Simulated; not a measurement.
# HgTe (zincblende type): optics inputs, tried as typed

Which of these optics inputs for HgTe (zincblende type) end well? Each is run as it stands.

Program: an electronic-structure code. Level of theory: plane waves, PAW; the settings change from run to run, as each input shows. These are calculated values, not measurements.

1 further run of the same task is left out (it didn't finish).

### Step 1. Starting point

It takes space group F-43m (No. 216, cubic). Conventional cell: a = 6.578 Å, b = 6.578 Å, c = 6.578 Å, α = 90.00°, β = 90.00°, γ = 90.00°. Hg (site symmetry -43m) is surrounded by 4 Te at 2.85 Å. Te (site symmetry -43m) has 4 Hg at 2.85 Å as nearest neighbours.

Structure file:

```
CELL_PARAMETERS angstrom
0.00000 3.28916 3.28916
3.28916 0.00000 3.28916
3.28916 3.28916 0.00000
ATOMIC_POSITIONS crystal
Hg 0.00000 0.00000 0.00000
Te 0.25000 0.25000 0.25000
```

Cell and atoms come from an earlier r2SCAN relaxation. No run includes spin-orbit coupling, which matters for Hg, Te.

For scale, an earlier run with the standard settings (PBE, 6×6×6, gaussian width 0.1 eV, scissors 0 eV) gave tallest peak of ε₂: 16.2 at 1.65 eV.

### Step 2. Run 1

Input file input.yaml:

```yaml
crystal:
  lattice:
    - [0.0, 3.2891578872, 3.2891578872]
    - [3.2891578872, 0.0, 3.2891578872]
    - [3.2891578872, 3.2891578872, 0.0]
  atoms:
    - { symbol: Hg, position: [0.0, 0.0, 0.0] }
    - { symbol: Te, position: [0.25, 0.25, 0.25] }
kpoints:
  mp_grid: { grid: [6, 6, 6] }
hamiltonian:
  xc: pbesol
scf:
  occupations: { method: fermi_dirac, width: 0.02 }
output:
  optics:
    e_range: [0.5, 20]
    de: 0.1
    sigma: 0.15
    scissors: 0
    scheme: gaussian
    drude_damping: 0.2
    bands: { spectra_wanted_up_to: 20 }
```

On the command line:

```bash
> dft run input.yaml --threads 4 --pin off --max-ram 3686MiB --backend cpu --events-out ev --progress --plain --runs-dir out
```

The program printed:

```text
Warning: RAYON_NUM_THREADS=4 ignored (pool sized by the plan → 4); use --threads N
Engine: dft, aarch64-unknown-linux-gnu
Pseudopotentials: kind: paw
Pseudopotential: Hg, paw, valence charge 20, recommended cutoff 420 eV (normal), Hg.paw
Pseudopotential: Te, paw, valence charge 16, recommended cutoff 420 eV (normal), Te.paw
Functional definition: PBEsol
  exchange = pbesol_x
  correlation = pbesol_c
Crystal: 2 atoms, lattice volume = 71.168 Å³
Basis set: ecut = 420 eV, 1411 PW (Γ)
Bands: 22, of which v1, the nominal top of the filled ones, is band 18 counted from 1 (17 counted from 0)
Symmetry: 24 space group operations
Space group: F-43m (ITA 216), of the structure as read, at distance tolerance 4.1e-5 Å
k-points: 16 of 216 (time reversal used)
Non-local potential: Hg, projectors of the file, l = 0: 3, l = 1: 2, l = 2: 2, l = 3: 1
Non-local potential: Te, projectors of the file, l = 0: 2, l = 1: 2, l = 2: 2, l = 3: 2
PAW form: soft (Blöchl's): semilocal exchange-correlation on the pseudo side does not see the compensation charge
PAW frozen core: Hg, regenerated for the run's functional, and the local potential with it (the file was generated under x = pbe(κ = 0.804, μ = 0.2195149727645171), c = pbe(β = 0.06672455060314922))
PAW frozen core: Te, regenerated for the run's functional, and the local potential with it (the file was generated under x = pbe(κ = 0.804, μ = 0.2195149727645171), c = pbe(β = 0.06672455060314922))
PAW one-centre angular grid: Hg, 590 points (default); XC on 64 Gauss nodes
PAW one-centre angular grid: Te, 590 points (default); XC on 64 Gauss nodes
Initial density: superposition of atomic densities (neutral atoms: chi_scale 0, normalization atom), corrected by the library's trained network
Initial wavefunctions: pseudopotential atomic-orbital guess
Functional: x = pbesol(κ = 0.804, μ = 0.12345679012345678), c = pbesol(β = 0.046)
SCF iter   1: F=—  HF=-20569.796370 eV  |F-HF|=—  |Δ(HF+E_count)|=         —  Δρ=2.49e-3  dr2=6.88e-3  ethr=1.77e-3  ⟨swp⟩=6.4  Hψ=1690  notcnv=0
preconditioner: auto → none  [insulator: Δε(μ)=0.616 eV  Ē_g=10.293 eV  σ=0.020 eV  W_gap=0.67  n_scr=14 (ndim 8)  ℏωp=18.7 eV  f_vac=0.197  D(μ)=0.31/eV (n_scr^D=0)  ε∞_Penn≈4.3]
SCF iter   2: F=—  HF=-20569.794546 eV  |F-HF|=—  |Δ(HF+E_count)|=   1.82e-3  Δρ=7.45e-4  dr2=2.58e-4  ethr=1.91e-5  ⟨swp⟩=3.4  Hψ=853  notcnv=0
SCF iter   3: F=—  HF=-20569.794785 eV  |F-HF|=—  |Δ(HF+E_count)|=   2.39e-4  Δρ=3.79e-4  dr2=6.36e-5  ethr=7.16e-7  ⟨swp⟩=2.0  Hψ=531  notcnv=0
SCF iter   4: F=—  HF=-20569.794868 eV  |F-HF|=—  |Δ(HF+E_count)|=   8.28e-5  Δρ=1.47e-4  dr2=1.69e-5  ethr=1.77e-7  ⟨swp⟩=2.0  Hψ=528  notcnv=0
SCF iter   5: F=—  HF=-20569.794874 eV  |F-HF|=—  |Δ(HF+E_count)|=   5.70e-6  Δρ=1.85e-5  dr2=1.39e-7  ethr=4.70e-8  ⟨swp⟩=2.0  Hψ=484  notcnv=0
SCF iter   6: F=—  HF=-20569.794880 eV  |F-HF|=—  |Δ(HF+E_count)|=   6.46e-6  Δρ=2.50e-6  dr2=5.02e-9  ethr=3.85e-10  ⟨swp⟩=2.1  Hψ=497  notcnv=0
SCF iter   7: F=—  HF=-20569.794880 eV  |F-HF|=—  |Δ(HF+E_count)|=   5.95e-9  Δρ=5.25e-7  dr2=1.45e-10  ethr=1.40e-11  ⟨swp⟩=2.1  Hψ=530  notcnv=0
SCF iter   8: F=-20569.794880 eV  HF=-20569.794880 eV  |F-HF|=7.28e-12  |Δ(HF+E_count)|=  2.91e-10  Δρ=7.39e-8  dr2=3.04e-12  ethr=1.00e-12  ⟨swp⟩=3.9  Hψ=925  notcnv=0
SCF 1 converged in 8 iterations: F = -20569.794880 eV  dr2 = 3.04e-12
NSCF: frozen V_eff on 16 k-points
Optics k sum: 0 of 16 k-points
[...]
output.optics: what the bands over the 54 summed would add to eps1, eps2 and the energy-loss function is held between a lower and an upper bound (6 Lanczos steps). eps1, eps2 and their loss function (loss_summed_bands) are given on every row as the summed bands alone make them. Along an axis, on a row where the two bounds hold the loss function to about 1 % of the greater of itself and 0.5 % of |1/eps|, its cell (loss_completed) is given, with the completed eps1 and eps2 that it is formed of (a cell that is left empty reads nan in the table and null in the record). The two bounds hold it so along every axis on all 196 rows up to 20.000 eV. The run works to bound the rows up to 20.000 eV and no higher ones: a peak of the loss function over that energy may be left empty with no warning. To have the run work for it, set output.optics.bands.spectra_wanted_up_to to a higher energy. perfect_screening_sum, loss_f_sum_n_eff and, beside carriers, perfect_screening_limit are those of loss_summed_bands: over the bounded function the two sums would run over rows that are not all bounded, and lack what the bands left out lay past the top of the energy grid. Bounded is said of the bands left out alone, which are those that the basis at basis.ecutwfc holds: it says nothing of that cutoff, of the k-point mesh, of what the sum inside its cells errs by (eps2_relative_error), of the factors of all_electron_strengths, nor of how far the SCF is converged. The bands left out are taken at the k-points, and what their mean over the points' cells stands off that by is in neither bound: the run's estimate of it, which the test of a row counts in, is 0.08 % of |eps| at the most among the values given; where the mean stood off by over 0.5 % the points' spread read 0.1 to 3 times that
SCF converged after 8 iterations
Free energy (F): -20569.794880 eV
Harris-Foulkes:  -20569.794880 eV  (|F-HF|=7.28e-12)
Internal energy: -20569.794527 eV  (E = F + TS)
E sigma→0 (E₀):  -20569.794704 eV
Entropy (-TS):   -0.000354 eV (-0.177 meV/atom)
Fermi energy:    7.779212 eV
--- Per-component energies (eV) ---
  E_band       = -798.401639
  E_kinetic    = 783.486964
  E_local      = -4922.237822  (includes V_loc(G=0)·N_el)
  E_nonlocal   = -231.487826
  E_hartree    = 2380.065573
  E_xc         = -341.439564
  E_vxc        = -364.716109  (∫ρ·V_xc dr)
  E_paw        = -14385.328597  (= ΣΔE_a)
  E_vpaw       = -823.578542  (= ΣTr[D̂ρ^β])
  E_aug_tail   = 0.000670  (compensation charges beyond the density's cutoff)
  E_ewald      = -3853.557392
  E_core_change = 0.703466  (= ΣΔE_core)
  E_smearing   = -0.000354  (= −TS)
  E_closure    = -0.000000  (closes the sum)
  Σ components = -20569.794880   (vs F -20569.794880, Δ=0.00e0)
--- Band table (eV; the first three rows and the last of 16) ---
  k-point 0: bands = ["-106.9720", "-55.3707", "-55.3707", "-55.3707", "-28.7595", "-28.7595", "-28.7595", "-28.7531", "-28.7531", "-3.8931", "0.7151", "0.7151", "0.7151", "1.1879", "1.1879", "6.8433", "7.7653", "7.7653", "7.7653", "12.0517", "12.0517", "12.0517"]
  k-point 1: bands = ["-106.9720", "-55.3707", "-55.3707", "-55.3707", "-28.7596", "-28.7595", "-28.7595", "-28.7530", "-28.7530", "-3.7732", "0.7474", "0.7474", "0.7706", "1.1855", "1.1855", "5.4182", "7.5055", "7.5055", "8.4730", "12.0058", "12.3996", "12.3996"]
  k-point 2: bands = ["-106.9720", "-55.3708", "-55.3707", "-55.3707", "-28.7597", "-28.7594", "-28.7594", "-28.7530", "-28.7530", "-3.5168", "0.8036", "0.8036", "1.0408", "1.1937", "1.1937", "3.6164", "7.0665", "7.0665", "8.5004", "12.7801", "12.7801", "13.4010"]
  k-point 15: bands = ["-106.9720", "-55.3708", "-55.3707", "-55.3707", "-28.7599", "-28.7594", "-28.7591", "-28.7530", "-28.7528", "-3.2012", "0.9138", "0.9681", "1.0839", "1.2043", "1.6871", "2.5410", "5.4242", "5.4783", "10.4063", "11.4240", "14.0973", "14.3392"]
```

Run time: 38 s. Hardware: 4 threads of Arm Neoverse V1, shared host; peak memory 1.1 GiB.

From the head of optics.tsv:

```
# eps2_relative_error = 0.0004
# drude_weight_relative_error = 0.0841
# drude_damping_ev = 2e-1
# drude_plasma_energy_squared_ev2(xx yy zz xy xz yz) = 0.032331 0.032331 0.032331 -0.000000 -0.000000 0.000000
# drude_plasma_energy_ev(xx yy zz) = 0.179808 0.179808 0.179808
# f_sum_n_eff(xx yy zz) = 24.295746 24.295746 24.295746 of n_electrons = 36.000000
# n_bands = 54
# n_bands_set_by = photon_energy
# valid_up_to_ev = 30.346263
```

The dielectric function from optics.tsv (isotropic), one row in 5 (narrow peaks fall between the rows):

```tsv
E (eV)	ε₂ xx	ε₁ xx
0.50	6.23	16.47
1.00	7.09	16.14
1.50	14.67	14.97
2.00	12.12	5.15
2.50	8.80	4.21
3.00	7.58	4.61
3.50	8.15	5.34
4.00	12.12	2.66
4.50	7.46	0.42
5.00	6.19	0.07
5.50	7.02	2.29
6.00	7.13	-2.81
6.50	4.61	-2.65
7.00	3.54	-2.38
7.50	2.14	-1.57
8.00	2.16	-0.98
8.50	2.31	-0.73
9.00	2.23	-1.08
9.50	1.61	-1.20
10.00	0.93	-0.68
10.50	0.98	-0.31
11.00	1.03	-0.08
11.50	0.93	0.00
12.00	1.07	-0.01
12.50	0.87	-0.04
13.00	0.84	0.14
13.50	0.69	-0.01
14.00	0.48	0.19
14.50	0.56	0.40
15.00	0.55	0.32
15.50	0.44	0.49
16.00	0.49	0.64
16.50	0.65	0.69
17.00	0.72	0.61
17.50	0.70	0.48
18.00	0.60	0.39
18.50	0.48	0.52
19.00	0.52	0.56
19.50	0.44	0.57
20.00	0.44	0.64
```

Tallest peaks of ε₂: 16.1 at 1.60 eV, 12.1 at 4.00 eV, 9.7 at 5.70 eV. The bands are partly filled, so the low end hangs on the mesh and the damping.

### Step 3. Run 2

Changes to input.yaml since step 2:

```diff
@@ -9,3 +9,3 @@
 kpoints:
-  mp_grid: { grid: [6, 6, 6] }
+  mp_grid: { grid: [4, 4, 4] }
 hamiltonian:
@@ -17,7 +17,7 @@
     e_range: [0.5, 20]
-    de: 0.1
-    sigma: 0.15
+    de: 0.05
+    sigma: 0.4
     scissors: 0
     scheme: gaussian
-    drude_damping: 0.2
-    bands: { spectra_wanted_up_to: 20 }
+    drude_damping: 0.05
+    bands: scf
```

On the command line:

```bash
> dft run input.yaml --threads 4 --pin off --max-ram 3686MiB --backend cpu --events-out ev --progress --plain --runs-dir out
```

The program printed (excerpt; [...] marks lines left out):

```text
Warning: RAYON_NUM_THREADS=4 ignored (pool sized by the plan → 4); use --threads N
[...]
Pseudopotentials: kind: paw
Pseudopotential: Hg, paw, valence charge 20, recommended cutoff 420 eV (normal), Hg.paw
Pseudopotential: Te, paw, valence charge 16, recommended cutoff 420 eV (normal), Te.paw
Functional definition: PBEsol
[...]
Crystal: 2 atoms, lattice volume = 71.168 Å³
Basis set: ecut = 420 eV, 1411 PW (Γ)
Bands: 22, of which v1, the nominal top of the filled ones, is band 18 counted from 1 (17 counted from 0)
Symmetry: 24 space group operations
Space group: F-43m (ITA 216), of the structure as read, at distance tolerance 4.1e-5 Å
k-points: 8 of 64 (time reversal used)
[...]
SCF iter   1: F=—  HF=-20569.720556 eV  |F-HF|=—  |Δ(HF+E_count)|=         —  Δρ=2.02e-3  dr2=3.28e-3  ethr=1.77e-3  ⟨swp⟩=6.1  Hψ=822  notcnv=0
[...]
SCF iter   8: F=-20569.720016 eV  HF=-20569.720016 eV  |F-HF|=7.28e-12  |Δ(HF+E_count)|=  4.15e-10  Δρ=4.21e-8  dr2=1.06e-12  ethr=1.00e-12  ⟨swp⟩=4.0  Hψ=437  notcnv=0
[...]
SCF converged after 8 iterations
Free energy (F): -20569.720016 eV
[...]
E sigma→0 (E₀):  -20569.719419 eV
Entropy (-TS):   -0.001193 eV (-0.597 meV/atom)
Fermi energy:    7.802818 eV
[...]
--- Band table (eV; the first three rows and the last of 8) ---
  k-point 0: bands = ["-106.9709", "-55.3701", "-55.3701", "-55.3701", "-28.7045", "-28.7045", "-28.7045", "-28.6980", "-28.6980", "-3.8648", "0.7183", "0.7183", "0.7183", "1.1876", "1.1876", "6.8556", "7.7890", "7.7890", "7.7890", "12.0588", "12.0588", "12.0588"]
[...]
```

Run time: 4.4 s. Hardware: 4 threads of Arm Neoverse V1, shared host; peak memory 0.53 GiB.

optics.tsv begins:

```
# eps2_relative_error = 0.0033
# drude_weight_relative_error = 0.1692
# drude_damping_ev = 5e-2
# drude_plasma_energy_squared_ev2(xx yy zz xy xz yz) = 0.031965 0.031965 0.031965 0.000000 -0.000000 0.000000
# drude_plasma_energy_ev(xx yy zz) = 0.178788 0.178788 0.178788
# f_sum_n_eff(xx yy zz) = 8.969995 8.969995 8.969995 of n_electrons = 36.000000
# n_bands = 22
# valid_up_to_ev = 2.983049
```

The dielectric function from optics.tsv (isotropic), one row in 4, cut at 3.0 eV, above which the bands summed leave lines out:

```tsv
E (eV)	ε₂ xx	ε₁ xx
0.50	6.09	17.31
0.70	6.60	16.23
0.90	7.34	15.87
1.10	8.80	15.63
1.30	10.91	14.70
1.50	12.90	12.52
1.70	13.66	9.47
1.90	12.96	6.72
2.10	11.54	4.99
2.30	10.16	4.19
2.50	9.10	3.93
2.70	8.38	3.94
2.90	7.96	4.09
```

Tallest peaks of ε₂ in the range shown: 13.7 at 1.70 eV. The bands are partly filled, so the low end hangs on the mesh and the damping.

### Step 4. How the runs ended

| run | settings | ended | result | time |
| --- | --- | --- | --- | --- |
| 1 | PBEsol, 6×6×6, gaussian width 0.15 eV, scissors 0 eV | converged | tallest peak of ε₂: 16.1 at 1.60 eV (the range starts at 0.5 eV, above the onset) | 38 s |
| 2 | PBEsol, 4×4×4, gaussian width 0.4 eV, scissors 0 eV | converged | tallest peak of ε₂: 13.7 at 1.70 eV (complete to 3.0 eV) (the range starts at 0.5 eV, above the onset) | 4.4 s |

**Reading.** 2 converged. These numbers test the settings; they aren't properties of the solid.
